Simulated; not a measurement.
# NaCl (h-MgO (five-fold) type): optics runs under varied settings

Aim: run 4 optics inputs for NaCl (h-MgO (five-fold) type) as typed, and read from each log whether it ends well.

Program: an electronic-structure code. Level of theory: plane waves, PAW; the settings change from run to run, as each input shows. These are calculated values, not measurements.

### 1 The starting structure

Symmetry: P6_3/mmc, No. 194, hexagonal system. The conventional cell has a = 4.721 Å, b = 4.721 Å, c = 5.570 Å, α = 90.00°, β = 90.00°, γ = 120.00°. Na (site symmetry -6m2) has 5 Cl at 2.73 to 2.78 Å as nearest neighbours. Cl (site symmetry -6m2) has 5 Na at 2.73 to 2.78 Å as nearest neighbours.

Coordinates:

```
CELL_PARAMETERS angstrom
4.72106 0.00000 0.00000
-2.36053 4.08855 0.00000
0.00000 0.00000 5.56977
ATOMIC_POSITIONS crystal
Na 0.33333 0.66667 0.25000
Na 0.66667 0.33333 0.75000
Cl 0.66667 0.33333 0.25000
Cl 0.33333 0.66667 0.75000
```

Cell and atoms come from an earlier r2SCAN relaxation.

For scale, an earlier run with the standard settings (PBE, 6×6×4, gaussian width 0.1 eV, scissors 0 eV) gave ε∞ 2.43 (xx, yy), 2.47 (zz); tallest peak of ε₂: 4.7 at 10.30 eV.

### 2 Input 1

Contents of input.yaml:

```yaml
crystal:
  lattice:
    - [4.7210551933, 0.0, 0.0]
    - [-2.3605275966, 4.0885537301, 0.0]
    - [0.0, 0.0, 5.5697671027]
  atoms:
    - { symbol: Na, position: [0.3333333333, 0.6666666667, 0.25] }
    - { symbol: Na, position: [0.6666666667, 0.3333333333, 0.75] }
    - { symbol: Cl, position: [0.6666666667, 0.3333333333, 0.25] }
    - { symbol: Cl, position: [0.3333333333, 0.6666666667, 0.75] }
kpoints:
  mp_grid: { grid: [1, 1, 1] }
hamiltonian:
  xc: pbe
scf:
  occupations: { method: fixed }
output:
  optics:
    e_range: [0, 15]
    de: 0.1
    sigma: 0.03
    scissors: 0
    scheme: gaussian
    bands: auto
```

Command:

```sh
> dft run input.yaml --threads 4 --pin off --max-ram 3686MiB --backend cpu --events-out ev --progress --plain --runs-dir out
```

What it wrote:

```text
Warning: RAYON_NUM_THREADS=4 ignored (pool sized by the plan → 4); use --threads N
Engine: dft, x86_64-unknown-linux-gnu
Pseudopotentials: kind: paw
Pseudopotential: Na, paw, valence charge 9, recommended cutoff 420 eV (normal), Na.paw
Pseudopotential: Cl, paw, valence charge 7, recommended cutoff 420 eV (normal), Cl.paw
Functional definition: PBE
  parameter kappa = 0.804
  parameter beta = 0.06672455060314922
  exchange = pbe_x(kappa = kappa, mu = beta*pi^2/3)
  correlation = pbe_c(beta = beta)
Crystal: 4 atoms, lattice volume = 107.509 Å³
Basis set: ecut = 420 eV, 2089 PW (Γ)
Bands: 20, of which v1, the nominal top of the filled ones, is band 16 counted from 1 (15 counted from 0)
Symmetry: 24 space group operations
Space group: P63/mmc (ITA 194), of the structure as read, at distance tolerance 4.8e-5 Å
k-points: 1
Non-local potential: Na, projectors of the file, l = 0: 3, l = 1: 2, l = 2: 1
Non-local potential: Cl, projectors of the file, l = 0: 2, l = 1: 2, l = 2: 2
PAW form: soft (Blöchl's): semilocal exchange-correlation on the pseudo side does not see the compensation charge
PAW one-centre angular grid: Na, 110 points (default); XC on 64 Gauss nodes
PAW one-centre angular grid: Cl, 110 points (default); XC on 64 Gauss nodes
Initial density: superposition of atomic densities (neutral atoms: chi_scale 0, normalization atom), corrected by the library's trained network
Initial wavefunctions: pseudopotential atomic-orbital guess
Functional: x = pbe(κ = 0.804, μ = 0.2195149727645171), c = pbe(β = 0.06672455060314922)
SCF iter   1: F=—  HF=-5137.161998 eV  |F-HF|=—  |Δ(HF+E_count)|=         —  Δρ=1.01e-2  dr2=2.17e-1  ethr=1.77e-3  ⟨swp⟩=5.0  Hψ=75  notcnv=0  defer=2
preconditioner: auto → Resta (q_TF=auto, 2.229 Å⁻¹)  ε∞=2.0  [insulator: Δε(μ)=4.835 eV  Ē_g=18.965 eV  n_scr=20 (ndim 8)  ℏωp=19.0 eV  f_vac=0.212  ε∞_Penn≈2.0]
SCF iter   2: F=—  HF=-5137.091989 eV  |F-HF|=—  |Δ(HF+E_count)|=   7.00e-2  Δρ=3.65e-3  dr2=2.82e-2  ethr=6.77e-4  ⟨swp⟩=2.0  Hψ=35  notcnv=0  defer=2
SCF iter   3: F=—  HF=-5137.086669 eV  |F-HF|=—  |Δ(HF+E_count)|=   5.32e-3  Δρ=1.51e-3  dr2=2.87e-3  ethr=8.81e-5  ⟨swp⟩=2.0  Hψ=29  notcnv=0  defer=2
SCF iter   4: F=—  HF=-5137.085371 eV  |F-HF|=—  |Δ(HF+E_count)|=   1.30e-3  Δρ=2.12e-4  dr2=3.65e-5  ethr=8.98e-6  ⟨swp⟩=3.0  Hψ=29  notcnv=0  defer=2
SCF iter   5: F=—  HF=-5137.085340 eV  |F-HF|=—  |Δ(HF+E_count)|=   3.17e-5  Δρ=6.97e-5  dr2=4.89e-6  ethr=1.14e-7  ⟨swp⟩=2.0  Hψ=38  notcnv=0  defer=2
SCF iter   6: F=—  HF=-5137.085325 eV  |F-HF|=—  |Δ(HF+E_count)|=   1.51e-5  Δρ=1.35e-5  dr2=3.07e-7  ethr=1.53e-8  ⟨swp⟩=2.0  Hψ=35  notcnv=0
SCF iter   7: F=—  HF=-5137.085335 eV  |F-HF|=—  |Δ(HF+E_count)|=   1.05e-5  Δρ=2.30e-6  dr2=5.79e-9  ethr=9.59e-10  ⟨swp⟩=2.0  Hψ=28  notcnv=0
SCF iter   8: F=—  HF=-5137.085335 eV  |F-HF|=—  |Δ(HF+E_count)|=  7.69e-10  Δρ=2.34e-7  dr2=4.41e-11  ethr=1.81e-11  ⟨swp⟩=3.0  Hψ=35  notcnv=0
SCF iter   9: F=-5137.085335 eV  HF=-5137.085335 eV  |F-HF|=9.09e-13  |Δ(HF+E_count)|=  8.19e-12  Δρ=1.38e-8  dr2=1.57e-13  ethr=1.00e-12  ⟨swp⟩=5.0  Hψ=75  notcnv=0
SCF 1 converged in 9 iterations: F = -5137.085335 eV  dr2 = 1.57e-13
NSCF: frozen V_eff on 1 k-points
Optics k sum: 0 of 1 k-points
[...]
NSCF: frozen V_eff on 1 k-points
Optics k sum: 0 of 1 k-points
[...]
NSCF: frozen V_eff on 1 k-points
Optics k sum: 0 of 1 k-points
[...]
WARN: output.optics: on 31 of the rows wanted, those up to 26.495 eV, the energy-loss function is not bounded in the bands left out, and is left empty along some axis. In full: what the bands over the 91 summed would add to eps1, eps2 and the energy-loss function is held between a lower and an upper bound (9 Lanczos steps). eps1, eps2 and their loss function (loss_summed_bands) are given on every row as the summed bands alone make them. Along an axis, on a row where the two bounds hold the loss function to about 1 % of the greater of itself and 0.5 % of |1/eps|, its cell (loss_completed) is given, with the completed eps1 and eps2 that it is formed of (a cell that is left empty reads nan in the table and null in the record). The two bounds hold it so along every axis on 120 of the 151 rows up to 15.000 eV; on the other 31, the lowest at 12.000 eV, those cells are left empty along some axis; the steps ended with no row wanted left that a further step could bound, as where the summed bands' own error is too great, or, of a sum inside the cells of its k-points, where these part, or are assumed to part, too far in what the bands left out add (a denser output.optics.nscf_kmesh narrows that). The run works to bound the rows up to 26.495 eV and no higher ones: a peak of the loss function over that energy may be left empty with no warning. To have the run work for it, set output.optics.bands.spectra_wanted_up_to to a higher energy. To bound the rows up to 26.495 eV, whichever of them the table shows (the first pass's bands fell short of that, or broke a premise of the two bounds), the run solved the spectra's band pass at 74, 82 and 91 bands: the last count reaches them. perfect_screening_sum, loss_f_sum_n_eff and, beside carriers, perfect_screening_limit are those of loss_summed_bands: over the bounded function the two sums would run over rows that are not all bounded, and lack what the bands left out lay past the top of the energy grid. Bounded is said of the bands left out alone, which are those that the basis at basis.ecutwfc holds: it says nothing of that cutoff, of the k-point mesh, of what the sum inside its cells errs by (eps2_relative_error), of the factors of all_electron_strengths, nor of how far the SCF is converged. The bands left out are taken at the k-points, and what their mean over the points' cells stands off that by is in neither bound: what is assumed of it, which the test of a row counts in, is 0.50 % of |eps| at the most among the values given; a lone k-point or star has no spread of its own, and two or three are taken to part by no less than one; an output.optics.nscf_kmesh whose points fall into four stars or more gives its own (unshifted, two points a side of a simple cubic cell, which gave two of 64 atoms their empty rows back, and three of a face- or body-centred one)
SCF converged after 9 iterations
Free energy (F): -5137.085335 eV
Harris-Foulkes:  -5137.085335 eV  (|F-HF|=9.09e-13)
Internal energy: -5137.085335 eV  (E = F + TS)
E sigma→0 (E₀):  -5137.085335 eV
Fermi energy:    0.282633 eV
--- Per-component energies (eV) ---
  E_band       = -503.229875
  E_kinetic    = 572.553646
  E_local      = -3427.927398  (includes V_loc(G=0)·N_el)
  E_nonlocal   = 287.233934
  E_hartree    = 1243.810494
  E_xc         = -295.559091
  E_vxc        = -348.572542  (∫ρ·V_xc dr)
  E_paw        = -1845.687113  (= ΣΔE_a)
  E_vpaw       = -74.138628  (= ΣTr[D̂ρ^β])
  E_aug_tail   = 0.000132  (compensation charges beyond the density's cutoff)
  E_ewald      = -1671.509938
  E_smearing   = -0.000000  (= −TS)
  E_closure    = 0.000000  (closes the sum)
  Σ components = -5137.085335   (vs F -5137.085335, Δ=0.00e0)
--- Band table (eV) ---
  k-point 0: bands = ["-49.2525", "-49.2514", "-21.1792", "-21.1792", "-21.1717", "-21.1717", "-21.1615", "-21.1420", "-12.2027", "-11.8256", "-1.2751", "-0.5144", "-0.5144", "-0.0281", "-0.0281", "0.2826", "4.7719", "7.5786", "9.7172", "9.7172"]
```

Wall time 6.6 s (4 threads of Intel Xeon Platinum 8259CL at 2.50GHz (Skylake/Cascade Lake), shared host); peak memory 0.6 GiB.

From the head of optics.tsv:

```
# eps_inf(xx yy zz) = 2.538126 2.538126 2.570329
# eps_inf_bands = all
# eps_inf_summed_bands(xx yy zz) = 2.522264 2.522264 2.555166
# eps_inf_completed(xx yy zz) = 2.538126 2.538126 2.570329
# eps2_relative_error = 0.0119
# eps_inf_relative_error = 0.0078
# f_sum_n_eff(xx yy zz) = 18.752458 18.752458 18.677536 of n_electrons = 32.000000
# n_bands = 91
# n_bands_set_by = photon_energy
# valid_up_to_ev = 30.677280
# least_direct_gap_ev = 4.489238e0 at k(fractional) = 0.000000 0.000000 0.000000, k_point = 0, channel = 0, bands = 15 16 (counted from 0)
```

The dielectric function from optics.tsv (yy equals xx), one row in 4 (narrow peaks fall between the rows):

```tsv
E (eV)	ε₂ xx	ε₂ zz	ε₁ xx	ε₁ zz
4.20	0.00	0.00	3.06	3.15
4.60	0.01	0.28	3.33	3.53
5.00	0.52	0.44	3.63	3.46
5.40	0.70	0.71	3.63	3.46
5.80	0.90	0.79	3.55	3.51
6.20	1.06	0.99	3.62	3.64
6.60	1.25	1.10	3.74	3.83
7.00	1.72	1.74	4.03	4.03
7.40	2.30	2.07	4.01	3.37
7.80	3.06	1.88	2.56	3.63
8.20	2.59	2.71	2.02	3.84
8.60	2.64	3.04	2.95	3.09
9.00	2.21	2.42	2.19	3.29
9.40	2.89	4.37	3.01	3.89
9.80	4.50	4.64	2.41	1.22
10.20	3.52	5.41	0.62	1.02
10.60	3.47	2.93	-0.02	-1.27
11.00	2.53	3.49	0.44	-0.18
11.40	3.14	2.43	-0.88	-1.40
11.80	1.45	1.71	-0.72	-0.71
12.20	1.14	1.59	-0.02	-0.97
12.60	1.09	1.06	0.34	-0.61
13.00	1.44	0.90	0.68	-0.06
13.40	1.40	1.16	0.06	-0.14
13.80	1.34	0.67	0.24	-0.22
14.20	1.48	0.77	0.27	0.08
14.60	1.22	0.62	-0.09	-0.07
15.00	1.06	0.49	-0.35	0.10
```

Tallest peaks of ε₂ (mean of the periodic axes): 5.0 at 10.00 eV, 4.3 at 10.30 eV, 3.4 at 11.20 eV.

What is wrong: The run ends without an error, but its result can't be used. The mesh is a single k point. Cure: use a mesh like that of the sound run.

### 3 Input 2

input.yaml, as its differences from that of step 2:

```diff
@@ -11,3 +11,3 @@
 kpoints:
-  mp_grid: { grid: [1, 1, 1] }
+  mp_grid: { grid: [6, 6, 4] }
 hamiltonian:
@@ -18,7 +18,8 @@
   optics:
-    e_range: [0, 15]
-    de: 0.1
-    sigma: 0.03
-    scissors: 0
+    e_range: [2, 30]
+    de: 0.05
+    sigma: 0.15
+    scissors: 0.6
     scheme: gaussian
     bands: auto
+    kdotp_interpolation: "off"
```

Command:

```sh
> dft run input.yaml --threads 4 --pin off --max-ram 3686MiB --backend cpu --events-out ev --progress --plain --runs-dir out
```

What it wrote:

```text
Warning: RAYON_NUM_THREADS=4 ignored (pool sized by the plan → 4); use --threads N
[... 9 set-up lines as earlier in the session ...]
Crystal: 4 atoms, lattice volume = 107.509 Å³
Basis set: ecut = 420 eV, 2089 PW (Γ)
Bands: 20, of which v1, the nominal top of the filled ones, is band 16 counted from 1 (15 counted from 0)
[... 2 set-up lines as earlier in the session ...]
k-points: 21 of 144
[... 8 set-up lines as earlier in the session ...]
SCF iter   1: F=—  HF=-5138.977947 eV  |F-HF|=—  |Δ(HF+E_count)|=         —  Δρ=5.72e-4  dr2=2.91e-4  ethr=1.77e-3  ⟨swp⟩=4.4  Hψ=1567  notcnv=0  defer=39
preconditioner: auto → Resta (q_TF=auto, 2.229 Å⁻¹)  ε∞=2.0  [insulator: Δε(μ)=4.834 eV  Ē_g=19.263 eV  n_scr=20 (ndim 8)  ℏωp=19.0 eV  f_vac=0.212  ε∞_Penn≈2.0]
SCF iter   2: F=—  HF=-5138.975117 eV  |F-HF|=—  |Δ(HF+E_count)|=   2.83e-3  Δρ=3.50e-4  dr2=1.15e-4  ethr=9.09e-7  ⟨swp⟩=3.0  Hψ=1079  notcnv=0  defer=42
SCF iter   3: F=—  HF=-5138.975106 eV  |F-HF|=—  |Δ(HF+E_count)|=   1.14e-5  Δρ=1.94e-4  dr2=3.64e-5  ethr=3.60e-7  ⟨swp⟩=2.0  Hψ=575  notcnv=0  defer=39
SCF iter   4: F=—  HF=-5138.975126 eV  |F-HF|=—  |Δ(HF+E_count)|=   2.06e-5  Δρ=6.34e-5  dr2=5.88e-6  ethr=1.14e-7  ⟨swp⟩=3.0  Hψ=791  notcnv=0  defer=19
SCF iter   5: F=—  HF=-5138.975134 eV  |F-HF|=—  |Δ(HF+E_count)|=   7.51e-6  Δρ=7.52e-5  dr2=4.70e-6  ethr=1.84e-8  ⟨swp⟩=2.0  Hψ=587  notcnv=0  defer=10
SCF iter   6: F=—  HF=-5138.975133 eV  |F-HF|=—  |Δ(HF+E_count)|=   1.01e-6  Δρ=3.54e-5  dr2=1.02e-6  ethr=1.47e-8  ⟨swp⟩=2.3  Hψ=562  notcnv=0  defer=1
SCF iter   7: F=—  HF=-5138.975131 eV  |F-HF|=—  |Δ(HF+E_count)|=   1.98e-6  Δρ=5.54e-6  dr2=2.65e-8  ethr=3.20e-9  ⟨swp⟩=3.0  Hψ=756  notcnv=0  defer=1
SCF iter   8: F=—  HF=-5138.975131 eV  |F-HF|=—  |Δ(HF+E_count)|=   8.43e-9  Δρ=1.14e-6  dr2=1.06e-9  ethr=8.27e-11  ⟨swp⟩=2.9  Hψ=698  notcnv=0  defer=1
SCF iter   9: F=—  HF=-5138.975131 eV  |F-HF|=—  |Δ(HF+E_count)|=  2.55e-10  Δρ=5.25e-7  dr2=2.57e-10  ethr=3.32e-12  ⟨swp⟩=2.0  Hψ=756  notcnv=0  defer=1
SCF iter  10: F=-5138.975131 eV  HF=-5138.975131 eV  |F-HF|=9.09e-13  |Δ(HF+E_count)|=  8.37e-11  Δρ=8.19e-9  dr2=5.27e-14  ethr=1.00e-12  ⟨swp⟩=3.5  Hψ=1714  notcnv=0
SCF 1 converged in 10 iterations: F = -5138.975131 eV  dr2 = 5.27e-14
NSCF: frozen V_eff on 21 k-points
SCF converged after 10 iterations
Free energy (F): -5138.975131 eV
Harris-Foulkes:  -5138.975131 eV  (|F-HF|=9.09e-13)
Internal energy: -5138.975131 eV  (E = F + TS)
E sigma→0 (E₀):  -5138.975131 eV
Fermi energy:    -0.152104 eV
--- Per-component energies (eV) ---
  E_band       = -509.606871
  E_kinetic    = 566.227502
  E_local      = -3420.566840  (includes V_loc(G=0)·N_el)
  E_nonlocal   = 287.250565
  E_hartree    = 1238.813610
  E_xc         = -294.097526
  E_vxc        = -346.618923  (∫ρ·V_xc dr)
  E_paw        = -1845.092640  (= ΣΔE_a)
  E_vpaw       = -73.526531  (= ΣTr[D̂ρ^β])
  E_aug_tail   = 0.000135  (compensation charges beyond the density's cutoff)
  E_ewald      = -1671.509938
  E_smearing   = -0.000000  (= −TS)
  E_closure    = -0.000000  (closes the sum)
  Σ components = -5138.975131   (vs F -5138.975131, Δ=0.00e0)
--- Band table (eV; the first three rows and the last of 21) ---
  k-point 0: bands = ["-49.0900", "-49.0888", "-21.0170", "-21.0170", "-21.0165", "-21.0091", "-21.0091", "-20.9963", "-12.7057", "-12.3508", "-1.6293", "-0.9352", "-0.9352", "-0.4717", "-0.4717", "-0.1521", "4.6846", "7.4899", "9.5930", "9.5930"]
  k-point 1: bands = ["-49.0898", "-49.0890", "-21.0158", "-21.0158", "-21.0149", "-21.0103", "-21.0103", "-21.0006", "-12.6469", "-12.3953", "-1.5129", "-0.8709", "-0.8709", "-0.5432", "-0.5432", "-0.5089", "5.2595", "7.3905", "9.3290", "9.3290"]
  k-point 2: bands = ["-49.0894", "-49.0894", "-21.0130", "-21.0130", "-21.0130", "-21.0130", "-21.0090", "-21.0090", "-12.5140", "-12.5140", "-1.1189", "-1.1189", "-0.7107", "-0.7107", "-0.7107", "-0.7107", "6.4709", "6.4709", "9.4777", "9.4777"]
  k-point 20: bands = ["-49.0893", "-49.0893", "-21.0282", "-21.0282", "-21.0151", "-21.0151", "-21.0002", "-21.0002", "-12.4493", "-12.4493", "-1.6873", "-1.6873", "-1.0323", "-1.0323", "-0.2871", "-0.2871", "7.9142", "7.9142", "8.6571", "8.6571"]
```

Wall time 4.3 s (4 threads of Intel Xeon Platinum 8259CL at 2.50GHz (Skylake/Cascade Lake), shared host); peak memory 0.52 GiB.

From the head of optics.tsv:

```
# eps_inf(xx yy zz) = 2.347942 2.347942 2.384296
# eps_inf_bands = all
# eps_inf_summed_bands(xx yy zz) = 2.329949 2.329949 2.366239
# eps_inf_completed(xx yy zz) = 2.347942 2.347942 2.384296
# eps_inf_relative_error = 0.0089
# f_sum_n_eff(xx yy zz) = 17.695898 17.695898 17.667832 of n_electrons = 32.000000
# n_bands = 78
# n_bands_set_by = photon_energy
# valid_up_to_ev = 37.807405
# least_direct_gap_ev = 4.836722e0 at k(fractional) = 0.000000 0.000000 0.000000, k_point = 0, channel = 0, bands = 15 16 (counted from 0)
```

The dielectric function from optics.tsv (yy equals xx), one row in 32 (narrow peaks fall between the rows):

```tsv
E (eV)	ε₂ xx	ε₂ zz	ε₁ xx	ε₁ zz
5.10	0.00	0.00	2.89	3.01
6.70	0.99	0.52	3.37	2.94
8.30	2.65	2.96	3.98	2.34
9.90	1.39	2.58	2.44	3.08
11.50	3.64	3.32	0.49	-0.31
13.10	1.37	1.18	0.02	-1.06
14.70	1.58	0.84	-0.32	-0.03
16.30	0.74	0.29	-0.08	0.36
17.90	0.65	0.81	0.18	0.47
19.50	0.49	0.47	0.16	0.01
21.10	0.20	0.14	0.44	0.48
22.70	0.11	0.12	0.48	0.52
24.30	0.09	0.07	0.56	0.56
25.90	0.03	0.05	0.68	0.66
27.50	0.04	0.04	0.75	0.75
29.10	0.06	0.05	0.81	0.83
```

Tallest peaks of ε₂ (mean of the periodic axes): 4.5 at 10.45 eV, 4.7 at 10.85 eV, 4.3 at 11.05 eV.

(Continued in part 2 of 2.)
